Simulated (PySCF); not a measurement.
# C₂H₄B₂O₄: a tour of settings

Aim: see how C₂H₄B₂O₄ (`OB(O)C#CB(O)O`) answers to the choice of functional, basis, grid and SCF options, and what happens with inputs that are wrong on purpose.

The runs use PySCF 2.14.0, with density-fitted response routines of our own; the level of theory stands in each step. All values are computed, except where a source is named. Atoms count from 0, in the outputs and in this text.

### Step 1. The starting structure

12 atoms, charge 0, multiplicity 1; geometry from: GFN2-xTB.

Bonds of the start (Å): O0–B1 1.36, B1–O2 1.35, B1–C3 1.54, C3–C4 1.21, C4–B5 1.54, B5–O6 1.35, B5–O7 1.36, O0–H8 0.95, O2–H9 0.96, O6–H10 0.96, O7–H11 0.95.

### Step 2. NMR shieldings: PBE0/pcSseg-1

The job: settings as JSON, then the geometry in Å.

```
{"job": {"kind": "nmr", "xc": "PBE0", "basis": "pcSseg-1"}, "charge": 0, "multiplicity": 1}
O      2.775287    -1.288505     0.258791
B      2.141660    -0.082587     0.200471
O      2.882923     1.043723     0.192716
C      0.609910     0.024458     0.144124
C     -0.598886     0.023315     0.096099
B     -2.133351     0.095175     0.053696
O     -2.832339    -1.031072    -0.196627
O     -2.815066     1.256504     0.266565
H      2.209453    -2.057811     0.258185
H      3.826227     0.882412     0.228023
H     -3.780595    -0.896797    -0.205564
H     -2.284023     2.030500     0.442214
```

Method: GIAO PBE0/pcSseg-1 NMR shielding, non-relativistic, gas phase.

Launch:

```sh
OMP_NUM_THREADS=1 python probes_run.py task.json out
```

One launch serves the whole session: the jobs run in the order shown.

The log of the run:

```text
coarse grid: 11168 points
cycle   1  E = -428.5620768106  dE =  1.310e+00  |g| = 1.169e+00  |ddm| = 3.400e+00
cycle   2  E = -428.3576812156  dE =  2.044e-01  |g| = 1.605e+00  |ddm| = 1.528e+00
cycle   3  E = -428.8001566649  dE = -4.425e-01  |g| = 1.140e-01  |ddm| = 9.260e-01
cycle   4  E = -428.8032658978  dE = -3.109e-03  |g| = 2.928e-02  |ddm| = 1.250e-01
cycle   5  E = -428.8034914986  dE = -2.256e-04  |g| = 6.996e-03  |ddm| = 3.107e-02
cycle   6  E = -428.8035008063  dE = -9.308e-06  |g| = 2.912e-03  |ddm| = 6.701e-03
final grid: 111152 points
cycle   7  E = -428.8861968471  dE = -3.543e-05  |g| = 1.103e-02  |ddm| = 2.199e-02
cycle   8  E = -428.8861469803  dE =  4.987e-05  |g| = 1.882e-02  |ddm| = 1.743e-02
cycle   9  E = -428.8862187472  dE = -7.177e-05  |g| = 3.086e-03  |ddm| = 1.196e-02
cycle  10  E = -428.8862210644  dE = -2.317e-06  |g| = 3.367e-04  |ddm| = 2.090e-03
cycle  11  E = -428.8862210857  dE = -2.129e-08  |g| = 1.353e-04  |ddm| = 3.117e-04
cycle  12  E = -428.8862210891  dE = -3.436e-09  |g| = 4.909e-05  |ddm| = 1.176e-04
cycle  13  E = -428.8862210895  dE = -4.173e-10  |g| = 8.636e-06  |ddm| = 3.155e-05
converged SCF energy = -428.8862210895

GIAO shielding tensors (ppm)
atom      isotropic    diamagn.    paramagn.     s11        s22        s33       span
  0 O      201.286     386.792    -185.506     74.263    260.431    269.164    194.901
  1 B       81.573     195.584    -114.012     64.384     83.092     97.242     32.858
  2 O      213.041     385.491    -172.450    102.221    254.571    282.330    180.110
  3 C       80.546     266.212    -185.665    -13.921     -8.351    263.911    277.832
  4 C       80.508     265.974    -185.466    -13.674     -8.110    263.308    276.982
  5 B       81.589     195.578    -113.989     64.566     82.937     97.263     32.698
  6 O      212.028     385.696    -173.668    100.745    254.102    281.236    180.491
  7 O      202.991     386.500    -183.509     77.180    261.974    269.818    192.639
  8 H       27.130      33.283      -6.153     21.515     24.391     35.484     13.969
  9 H       27.501      28.707      -1.205     21.895     23.535     37.073     15.178
 10 H       27.497      28.732      -1.236     21.900     23.553     37.037     15.138
 11 H       27.164      33.122      -5.958     21.524     24.310     35.658     14.135
```

It took 24 s on 1 thread of Intel Xeon Platinum 8259CL at 2.50GHz, shared host; peak memory 0.75 GiB.

Shifts follow as δ = σ(reference) − σ, with reference shieldings (ppm) from runs at the same level and on the same kind of geometry: ¹H TMS 31.72, ¹³C TMS 186.9, ¹⁷O H2O 336.1, ¹¹B BF3·OEt2 100.1. The references are single molecules in the gas phase, so shifts against H2O, NH3, PH3, H3PO4 or CFCl3 are not on the usual liquid scales and can be off by tens of ppm. Atoms listed in one row are averaged.

| atoms | environment | σ (ppm) | δ (ppm) | δ scaled to CDCl3 |
| --- | --- | --- | --- | --- |
| C3, C4 | alkyne carbon | 80.5 | 106.4 | 101.9 |
| H8, H9, H10, H11 | hydrogen on an oxygen bonded to B | 27.32 | 4.39 | – |
| O0, O2, O6, O7 | oxygen bonded to B, H | 207.3 | 128.7 | – |
| B1, B5 | boron bonded to C, 2 O | 81.6 | 18.5 | – |

The scaled column applies a straight-line fit of computed shieldings to shifts measured in CDCl3 (root-mean-square error 0.16 ppm for H, 1.9 ppm for C).

Charges from the same density, by scheme (e):

| atoms | Mulliken | IAO | Hirshfeld | ESP fit |
| --- | --- | --- | --- | --- |
| O0, O2, O6, O7 | -0.40 | -0.54 | -0.25 | -0.73 |
| B1, B5 | 0.50 | 0.49 | 0.25 | 0.83 |
| C3, C4 | -0.20 | -0.16 | -0.12 | -0.29 |

Mayer bond orders: O0–B1 1.22, B1–O2 1.30, B1–C3 0.94, C3–C4 2.58, C4–B5 0.94, B5–O6 1.29, B5–O7 1.22.

### Step 3. Ultraviolet spectrum: PBE0/def2-SVPD

The job, as its differences from that of step 2:

```diff
@@ -1,2 +1,2 @@
-{"job": {"kind": "nmr", "xc": "PBE0", "basis": "pcSseg-1"}, "charge": 0, "multiplicity": 1}
+{"job": {"kind": "uv", "xc": "PBE0", "basis": "def2-SVPD", "nstates": 6, "ntriplets": 2}, "charge": 0, "multiplicity": 1}
 O      2.775287    -1.288505     0.258791
```

With the program's defaults for keys left out, this is: TDDFT PBE0/def2-SVPD, vertical, gas phase, core orbitals frozen in the response.

The log of the run:

```text
coarse grid: 11168 points
cycle   1  E = -428.3275457956  dE =  1.246e+00  |g| = 1.107e+00  |ddm| = 9.611e+00
cycle   2  E = -428.0899974615  dE =  2.375e-01  |g| = 1.589e+00  |ddm| = 4.288e+00
cycle   3  E = -428.5561963055  dE = -4.662e-01  |g| = 1.113e-01  |ddm| = 2.856e+00
cycle   4  E = -428.5592394770  dE = -3.043e-03  |g| = 3.116e-02  |ddm| = 2.724e-01
cycle   5  E = -428.5595177023  dE = -2.782e-04  |g| = 6.889e-03  |ddm| = 8.652e-02
cycle   6  E = -428.5595259428  dE = -8.241e-06  |g| = 3.322e-03  |ddm| = 1.419e-02
cycle   7  E = -428.5595279147  dE = -1.972e-06  |g| = 1.252e-03  |ddm| = 5.738e-03
final grid: 111152 points
cycle   8  E = -428.6414181720  dE = -4.117e-05  |g| = 8.982e-03  |ddm| = 1.887e-01
cycle   9  E = -428.6413934461  dE =  2.473e-05  |g| = 1.420e-02  |ddm| = 2.629e-02
cycle  10  E = -428.6414339351  dE = -4.049e-05  |g| = 1.978e-03  |ddm| = 1.921e-02
cycle  11  E = -428.6414349141  dE = -9.790e-07  |g| = 3.968e-04  |ddm| = 2.890e-03
cycle  12  E = -428.6414349521  dE = -3.794e-08  |g| = 8.748e-05  |ddm| = 1.194e-03
cycle  13  E = -428.6414349541  dE = -2.022e-09  |g| = 1.455e-05  |ddm| = 2.206e-04
cycle  14  E = -428.6414349541  dE = -4.343e-11  |g| = 7.617e-06  |ddm| = 3.249e-05
converged SCF energy = -428.6414349541

Static polarisability (au): isotropic 67.104, principal 44.076 60.918 96.319

Singlet excitations
state   eV       nm        f      main configurations
  1   4.9871    248.6   0.00004   H->L 0.99
  2   5.8202    213.0   0.10898   H-1->L 0.76, H->L+3 0.20
  3   6.8048    182.2   0.00007   H-1->L+3 0.82
  4   7.1549    173.3   0.04286   H->L+1 0.95
  5   7.3676    168.3   0.00996   H-1->L+1 0.91
  6   7.4119    167.3   0.00275   H-3->L 0.53, H-2->L 0.45

Triplet excitations (Tamm-Dancoff, eV): 4.3423 4.5725
```

Run time: 40 s. Hardware: 1 thread of Intel Xeon Platinum 8259CL at 2.50GHz, shared host; peak memory 0.81 GiB.

Frontier orbitals and where they lie:

| orbital | eV | atoms |
| --- | --- | --- |
| HOMO−3 | -9.67 | O6 43 %, O7 41 %, B5 7 % |
| HOMO−2 | -9.67 | O2 43 %, O0 41 %, B1 7 % |
| HOMO−1 | -8.45 | C4 40 %, C3 40 %, B5 5 % |
| HOMO | -8.26 | C4 42 %, C3 41 % |
| LUMO | -1.32 | C4 24 %, C3 24 %, B5 14 % |
| LUMO+1 | -0.07 | B5 28 %, B1 26 %, O7 7 % |
| LUMO+2 | 0.28 | B1 23 %, B5 20 %, O2 11 % |

With each of the 6 states as a Gaussian band of 0.4 eV half-width at 1/e, the curve within the window shown has maxima at 213 nm (ε 4,400), 172 nm (ε 2,100) L/(mol cm). Beyond the last state computed it falls off for lack of states. The curve at chosen wavelengths:

```tsv
nm	ε (L/mol/cm)
161	505
166	1380
171	2092
176	1898
180	1272
185	570
190	347
195	724
200	1744
205	3129
209	4041
214	4401
219	3813
224	2708
229	1619
234	834
238	447
243	185
248	70
253	25
258	9
263	3
267	2
272	1
277	0
282	0
```

Ground-state properties from the same run:

| property | computed |
| --- | --- |
| dipole moment (D) | 0.32 |
| polarisability (Å³) | 9.94 |
| HOMO–LUMO gap (eV) | 6.94 |
| −ε(HOMO) (eV) | 8.26 |

### Step 4. TDDFT and polarisability: OPBE/def2-SVP

The job, as its differences from that of step 3:

```diff
@@ -1,2 +1,2 @@
-{"job": {"kind": "uv", "xc": "PBE0", "basis": "def2-SVPD", "nstates": 6, "ntriplets": 2}, "charge": 0, "multiplicity": 1}
+{"job": {"kind": "uv", "xc": "OPBE", "basis": "def2-SVP", "nstates": 25, "ntriplets": 2, "tda": true, "scf": {"max_cycle": 3}}, "charge": 0, "multiplicity": 1}
 O      2.775287    -1.288505     0.258791
```

With the program's defaults for keys left out, this is: TDA OPBE/def2-SVP, vertical, gas phase, core orbitals frozen in the response.

The log of the run:

```text
final grid: 111152 points
cycle   1  E = -428.5401264895  dE =  1.180e+00  |g| = 1.274e+00  |ddm| = 4.145e+00
cycle   2  E = -427.9218268721  dE =  6.183e-01  |g| = 2.174e+00  |ddm| = 2.934e+00
cycle   3  E = -428.8372530400  dE = -9.154e-01  |g| = 2.230e-01  |ddm| = 2.076e+00
SCF not converged, last energy = -428.8372530400
```

Wall time 5.7 s (1 thread of Intel Xeon Platinum 8259CL at 2.50GHz, shared host).

Why it failed: The cap of 3 cycles ended the SCF at a gradient of 2.2e-01. Cure: raise the cap. Numbers printed on the way are no properties of the molecule.

(Continued in part 2 of 2.)
